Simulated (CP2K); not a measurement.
# AM1 run of C2H7BO (SMILES CCBO)

What is the energy change on altering one bond length of C2H7BO at AM1? 

Program for the calculation: CP2K 2026.2.

3 further runs of the same task are left out: 1 that didn't finish, 2 set aside as unsound or not needed.

## 1. The molecule

C2H7BO: 11 atoms, total charge 0, spin state singlet. SMILES: `CCBO`. The shape is that of a PBE0-D4/def2-TZVP optimisation. This is one conformer, not always the lowest.

Bond lengths: C1–C2 1.527 Å, C2–B3 1.570 Å, B3–O4 1.355 Å, C1–H5 1.093 Å, C1–H6 1.092 Å, C1–H7 1.092 Å, C2–H8 1.098 Å, C2–H9 1.100 Å, B3–H10 1.202 Å, O4–H11 0.962 Å. Some angles: C1–C2–B3 114.3°, C2–B3–O4 123.6°, C1–C2–H8 110.5°, C1–C2–H9 108.8°, B3–C2–H8 111.7°, B3–C2–H9 105.8°, C2–C1–H5 111.4°, C2–C1–H6 111.9°, C2–C1–H7 111.0°, C2–B3–H10 121.3°.

## 2. A single-point energy at AM1

molecule.pdb

```
HETATM    1 C    MOL A   1      -0.556   1.314   0.194  1.00  0.00           C
HETATM    2 C    MOL A   1      -0.148  -0.126   0.499  1.00  0.00           C
HETATM    3 B    MOL A   1       0.844  -0.750  -0.545  1.00  0.00           B
HETATM    4 O    MOL A   1       0.775  -2.035  -0.968  1.00  0.00           O
HETATM    5 H    MOL A   1      -1.124   1.379  -0.738  1.00  0.00           H
HETATM    6 H    MOL A   1      -1.178   1.737   0.986  1.00  0.00           H
HETATM    7 H    MOL A   1       0.322   1.954   0.082  1.00  0.00           H
HETATM    8 H    MOL A   1      -1.037  -0.755   0.640  1.00  0.00           H
HETATM    9 H    MOL A   1       0.380  -0.148   1.464  1.00  0.00           H
HETATM   10 H    MOL A   1       1.748  -0.108  -1.010  1.00  0.00           H
HETATM   11 H    MOL A   1       0.038  -2.520  -0.584  1.00  0.00           H
END
```

gas.inp

```
&global
 project_name gas
 run_type ENERGY
 print_level MEDIUM
&end global

&force_eval
 method QS
 &dft
  ! Quickstep
  &qs
   method AM1
   eps_default 1.0E-10
   &se
    &coulomb
     cutoff [angstrom] 50
     rc_range [angstrom] 0
    &end coulomb
    &exchange
     cutoff [angstrom] 50
     rc_range [angstrom] 0
    &end exchange
   &end se
  &end qs
  ! isolated system
  &poisson
   periodic NONE
   poisson_solver ANALYTIC
  &end poisson
  &scf
   scf_guess ATOMIC
   eps_scf 1.0E-07
   max_scf 150
   added_mos 8
   &diagonalization
    algorithm STANDARD
   &end diagonalization
   &mixing
    method DIRECT_P_MIXING
    alpha 0.4
   &end mixing
  &end scf
  &print
   &moments
    periodic F
    reference COM
    max_moment 1
   &end moments
   &mo ON
    energies T
    occupation_numbers T
    ndigits 6
    &each
     qs_scf 0
    &end each
    add_last NUMERIC
   &end mo
   &hirshfeld OFF
   &end hirshfeld
  &end print
 &end dft
 ! atoms, cell and kinds
 &subsys
  &cell
   abc 12.9 14.5 12.5
   periodic NONE
  &end cell
  &topology
   coord_file_name molecule.pdb
   coord_file_format PDB
   conn_file_format OFF
   &center_coordinates
   &end center_coordinates
  &end topology
 &end subsys
&end force_eval
```

The run is started by

```console
$ OMP_NUM_THREADS=1 cp2k.psmp -i gas.inp > gas.out 2>&1
```

The program printed:

```text
CP2K| version string:                                       CP2K version 2026.2
 CP2K| Input file name                                                   gas.inp

 GLOBAL| Basis set file name                                           BASIS_SET
 GLOBAL| Potential file name                                           POTENTIAL
 GLOBAL| Coordinate file name                                       molecule.pdb
 GLOBAL| Method name                                                        CP2K
 GLOBAL| Project name                                                        gas
 GLOBAL| Run type                                                         ENERGY
 GLOBAL| FFT library                                                       FFTW3
 GLOBAL| Diagonalization library                                       ScaLAPACK
 GLOBAL| Global print level                                               MEDIUM
 GLOBAL| Total number of message passing processes                             1
 GLOBAL| Number of threads for this process                                    1
 GLOBAL| CPU model name                     Intel(R) Xeon(R) Processor @ 2.50GHz

 CELL| Volume [angstrom^3]:                                          2338.125000
 CELL| Vector a [angstrom]:      12.900     0.000     0.000   |a| =    12.900000
 CELL| Vector b [angstrom]:       0.000    14.500     0.000   |b| =    14.500000
 CELL| Vector c [angstrom]:       0.000     0.000    12.500   |c| =    12.500000
 CELL| Angle (b,c), alpha [degree]:                                    90.000000
 CELL| Angle (a,c), beta  [degree]:                                    90.000000
 CELL| Angle (a,b), gamma [degree]:                                    90.000000
 CELL| Numerically orthorhombic:                                             YES
 CELL| Periodicity                                                          NONE

                                   2008 - 2015

 SEMIEMPIRICAL|                             Coulomb Integral cutoff/taper values
 SEMIEMPIRICAL| Cutoff [a.u.]                                             94.486
 SEMIEMPIRICAL| Taper  [a.u.]                                             94.486
 SEMIEMPIRICAL| Range  [a.u.]                                              0.000

 SEMIEMPIRICAL|                            Exchange Integral cutoff/taper values
 SEMIEMPIRICAL| Cutoff [a.u.]                                             94.486
 SEMIEMPIRICAL| Taper  [a.u.]                                             94.486
 SEMIEMPIRICAL| Range  [a.u.]                                              0.000

 ATOMIC KIND INFORMATION

  1. Atomic kind: C                                     Number of atoms:       2

     Orbital Basis Set                                             Carbon_STO-6G

       Number of orbital shell sets:                                           2
       Number of orbital shells:                                               2
       Number of primitive Cartesian functions:                               12
       Number of Cartesian basis functions:                                    4
       Number of spherical basis functions:                                    4
       Norm type:                                                              2

     AE Potential information for                                         Carbon
       Gaussian exponent of the core charge distribution:               3.373250
       Electronic configuration (s p d ...):                       2   2   0   0

  2. Atomic kind: B                                     Number of atoms:       1

     Orbital Basis Set                                              Boron_STO-6G

       Number of orbital shell sets:                                           2
       Number of orbital shells:                                               2
       Number of primitive Cartesian functions:                               12
       Number of Cartesian basis functions:                                    4
       Number of spherical basis functions:                                    4
       Norm type:                                                              2

     AE Potential information for                                          Boron
       Gaussian exponent of the core charge distribution:               2.974420
       Electronic configuration (s p d ...):                       2   1   0   0

  3. Atomic kind: O                                     Number of atoms:       1

     Orbital Basis Set                                             Oxygen_STO-6G

       Number of orbital shell sets:                                           2
       Number of orbital shells:                                               2
       Number of primitive Cartesian functions:                               12
       Number of Cartesian basis functions:                                    4
       Number of spherical basis functions:                                    4
       Norm type:                                                              2

     AE Potential information for                                         Oxygen
       Gaussian exponent of the core charge distribution:               3.753049
       Electronic configuration (s p d ...):                       2   4   0   0

  4. Atomic kind: H                                     Number of atoms:       7

     Orbital Basis Set                                           Hydrogen_STO-6G

       Number of orbital shell sets:                                           1
       Number of orbital shells:                                               1
       Number of primitive Cartesian functions:                                6
       Number of Cartesian basis functions:                                    1
       Number of spherical basis functions:                                    1
       Norm type:                                                              2

     AE Potential information for                                       Hydrogen
       Gaussian exponent of the core charge distribution:              12.500000
       Electronic configuration (s p d ...):                       1   0   0   0

 MOLECULE KIND INFORMATION

 All atoms are their own molecule, skipping detailed information

 TOTAL NUMBERS AND MAXIMUM NUMBERS

  Total number of            - Atomic kinds:                                   4
                             - Atoms:                                         11
                             - Shell sets:                                    15
                             - Shells:                                        15
                             - Primitive Cartesian functions:                 90
                             - Cartesian basis functions:                     23
                             - Spherical basis functions:                     23

  Maximum angular momentum of the orbital basis functions:                     1

 MODULE QUICKSTEP: ATOMIC COORDINATES IN ANGSTROM

   Atom Kind Element         X             Y             Z       Z(eff)     Mass
      1    1 C     6      5.609000      8.847000      6.217000   4.0000  12.0107
      2    1 C     6      6.017000      7.407000      6.522000   4.0000  12.0107
      3    2 B     5      7.009000      6.783000      5.478000   3.0000  10.8110
      4    3 O     8      6.940000      5.498000      5.055000   6.0000  15.9994
      5    4 H     1      5.041000      8.912000      5.285000   1.0000   1.0079
      6    4 H     1      4.987000      9.270000      7.009000   1.0000   1.0079
      7    4 H     1      6.487000      9.487000      6.105000   1.0000   1.0079
      8    4 H     1      5.128000      6.778000      6.663000   1.0000   1.0079
      9    4 H     1      6.545000      7.385000      7.487000   1.0000   1.0079
     10    4 H     1      7.913000      7.425000      5.013000   1.0000   1.0079
     11    4 H     1      6.203000      5.013000      5.439000   1.0000   1.0079

 SCF PARAMETERS         Density guess:                                    ATOMIC
                        --------------------------------------------------------
                        max_scf:                                             150
                        max_scf_history:                                       0
                        max_diis:                                              4
                        --------------------------------------------------------
                        eps_scf:                                        1.00E-07
                        eps_scf_history:                                0.00E+00
                        eps_diis:                                       1.00E-01
                        eps_eigval:                                     1.00E-05
                        --------------------------------------------------------
                        level_shift [a.u.]:                             0.000000
                        added MOs                                         8    0
                        --------------------------------------------------------
                        Mixing method:                           DIRECT_P_MIXING
                        --------------------------------------------------------
                        No outer SCF

 PW_GRID| Information for grid number                                          1
 PW_GRID| Cutoff [a.u.]                                                      1.0
 PW_GRID| spherical cutoff:                                                   NO
 PW_GRID|   Bounds   1             -6       5                Points:          12
 PW_GRID|   Bounds   2             -7       7                Points:          15
 PW_GRID|   Bounds   3             -6       5                Points:          12
 PW_GRID| Volume element (a.u.^3)   7.305         Volume (a.u.^3)     15778.4498
 PW_GRID| Grid span                                                    FULLSPACE

 POISSON| Solver                                                        ANALYTIC
 POISSON| Periodicity                                                       NONE

 Extrapolation method: initial_guess

 Number of electrons:                                                         24
 Number of occupied orbitals:                                                 12
 Number of molecular orbitals:                                                20

 Number of orbital functions:                                                 23
 Number of independent orbital functions:                                     23

 SCF WAVEFUNCTION OPTIMIZATION

  Step     Update method      Time    Convergence         Total energy    Change
  ------------------------------------------------------------------------------
     1 P_Mix/Diag. 0.40E+00    0.0     0.74174469       -20.2513437784 -2.03E+01
     2 P_Mix/Diag. 0.40E+00    0.0     0.45073152       -22.5935290721 -2.34E+00
     3 P_Mix/Diag. 0.40E+00    0.0     0.27241881       -24.3098341998 -1.72E+00
     4 P_Mix/Diag. 0.40E+00    0.0     0.16809005       -25.4558802512 -1.15E+00
     5 P_Mix/Diag. 0.40E+00    0.0     0.10689585       -26.1871302371 -7.31E-01
     6 P_Mix/Diag. 0.40E+00    0.0     0.06825979       -26.6424175459 -4.55E-01
     7 DIIS/Diag.  0.70E-02    0.0     0.07063008       -26.9219686703 -2.80E-01
     8 DIIS/Diag.  0.44E-03    0.0     0.00136907       -27.3523820225 -4.30E-01
     9 DIIS/Diag.  0.11E-02    0.0     0.00797099       -27.3523772779  4.74E-06
    10 DIIS/Diag.  0.39E-02    0.0     0.00757372       -27.3522282063  1.49E-04
    11 DIIS/Diag.  0.11E-02    0.0     0.00250625       -27.3523770486 -1.49E-04
    12 DIIS/Diag.  0.14E-03    0.0     0.00045199       -27.3523845185 -7.47E-06
    13 DIIS/Diag.  0.44E-04    0.0     0.00010902       -27.3523847322 -2.14E-07
    14 DIIS/Diag.  0.12E-04    0.0     0.00003052       -27.3523847481 -1.59E-08
    15 DIIS/Diag.  0.29E-05    0.0     0.00000935       -27.3523847497 -1.58E-09
    16 DIIS/Diag.  0.69E-06    0.0     0.00000118       -27.3523847498 -7.05E-11
    17 DIIS/Diag.  0.28E-06    0.0     0.00000021       -27.3523847498 -2.18E-12
    18 DIIS/Diag.  0.19E-06    0.0     0.00000009       -27.3523847498 -1.56E-13

  *** SCF run converged in    18 steps ***

  Core-core repulsion energy [eV]:                           1476.18398303121558
  Core Hamiltonian energy [eV]:                             -1165.58702749044164
  Two-electron integral energy [eV]:                        -2109.78639271803786
  Electronic energy [eV]:                                   -2220.48022384946034

  Total energy [eV]:                                         -744.29624081824500

  Atomic reference energy [eV]:                               740.32706999200661
  Heat of formation [kcal/mol]:                               -91.53126094345262

 MO| EIGENVALUES AND OCCUPATION NUMBERS
 MO|
 MO|  Index      Eigenvalue [a.u.]        Eigenvalue [eV]             Occupation
 MO|      1              -1.387325             -37.751038               2.000000
 MO|      2              -1.226701             -33.380235               2.000000
 MO|      3              -0.907934             -24.706141               2.000000
 MO|      4              -0.774533             -21.076102               2.000000
 MO|      5              -0.618174             -16.821366               2.000000
 MO|      6              -0.570637             -15.527817               2.000000
 MO|      7              -0.541695             -14.740281               2.000000
 MO|      8              -0.501392             -13.643581               2.000000
 MO|      9              -0.483304             -13.151368               2.000000
 MO|     10              -0.472256             -12.850749               2.000000
 MO|     11              -0.436124             -11.867531               2.000000
 MO|     12              -0.397663             -10.820971               2.000000
 MO|     13               0.085118               2.316182               0.000000
 MO|     14               0.096795               2.633920               0.000000
 MO|     15               0.149721               4.074125               0.000000
 MO|     16               0.152010               4.136407               0.000000
 MO|     17               0.163033               4.436359               0.000000
 MO|     18               0.172873               4.704126               0.000000
 MO|     19               0.183089               4.982106               0.000000
 MO|     20               0.183785               5.001044               0.000000
 MO| Sum:                                                              24.000000
 MO| E(Fermi):           -0.397663 a.u.        -10.820971 eV
 MO| Band gap:            0.482782 a.u.         13.137153 eV

 POPULATION ANALYSIS

  # Atom   Element   Kind        Atomic population                    Net charge
       1      C         1                 4.186743                     -0.186743
       2      C         1                 4.284723                     -0.284723
       3      B         2                 2.812733                      0.187267
       4      O         3                 6.303271                     -0.303271
       5      H         4                 0.932816                      0.067184
       6      H         4                 0.931059                      0.068941
       7      H         4                 0.927300                      0.072700
       8      H         4                 0.930133                      0.069867
       9      H         4                 0.910965                      0.089035
      10      H         4                 0.994194                      0.005806
      11      H         4                 0.786063                      0.213937
 # Total charge                          24.000000                      0.000000

 SE_DIPOLE| Dipole type                                             non-periodic
 SE_DIPOLE| Moment [a.u.]           0.43977025       0.01588445      -0.38589695
 SE_DIPOLE| Moment [Debye]          1.11778438       0.04037425      -0.98085212
 SE_DIPOLE| Derivative [a.u.]       0.00000000       0.00000000       0.00000000

 ENERGY| Total FORCE_EVAL ( QS ) energy [hartree]            -27.352384749771360

 MEMORY| Estimated peak process memory [MiB]                                 187

 -------------------------------------------------------------------------------
 ----                             MULTIGRID INFO                            ----
 -------------------------------------------------------------------------------
 total grid count     :          1806              cutoff [a.u.]            1.00

 -------------------------------------------------------------------------------
 -                                                                             -
 -                                T I M I N G                                  -
 -                                                                             -
 -------------------------------------------------------------------------------
 SUBROUTINE                       CALLS  ASD         SELF TIME        TOTAL TIME
                                MAXIMUM       AVERAGE  MAXIMUM  AVERAGE  MAXIMUM
 CP2K                                 1  1.0    0.008    0.008    0.109    0.109
 qs_energies                          1  2.0    0.000    0.000    0.088    0.088
 scf_env_do_scf                       1  3.0    0.000    0.000    0.084    0.084
 scf_env_do_scf_inner_loop           18  4.0    0.003    0.003    0.084    0.084
 qs_scf_new_mos                      18  5.0    0.001    0.001    0.062    0.062
 calculate_dm_sparse                 18  6.0    0.000    0.000    0.034    0.034
 cp_dbcsr_plus_fm_fm_t               18  7.0    0.001    0.001    0.034    0.034
 dbcsr_multiply_generic              18  8.0    0.001    0.001    0.024    0.024
 qs_ks_update_qs_env                 18  5.0    0.000    0.000    0.015    0.015
 rebuild_ks_matrix                   18  6.0    0.000    0.000    0.014    0.014
 build_se_fock_matrix                18  7.0    0.001    0.001    0.014    0.014
 make_m2s                            36  9.0    0.001    0.001    0.013    0.013
 dbcsr_complete_redistribute         54  8.3    0.004    0.004    0.011    0.011
 copy_dbcsr_to_fm                    18  6.0    0.000    0.000    0.010    0.010
 build_fock_matrix_coulomb           18  8.0    0.003    0.003    0.010    0.010
 -------------------------------------------------------------------------------

 -------------------------------------------------------------------------------
```

It took 1.6 s on 1 thread of Intel Xeon at 2.50GHz (Skylake/Cascade Lake), shared host; peak memory 0.19 GiB.

(Part 1 of 2 ends here.)
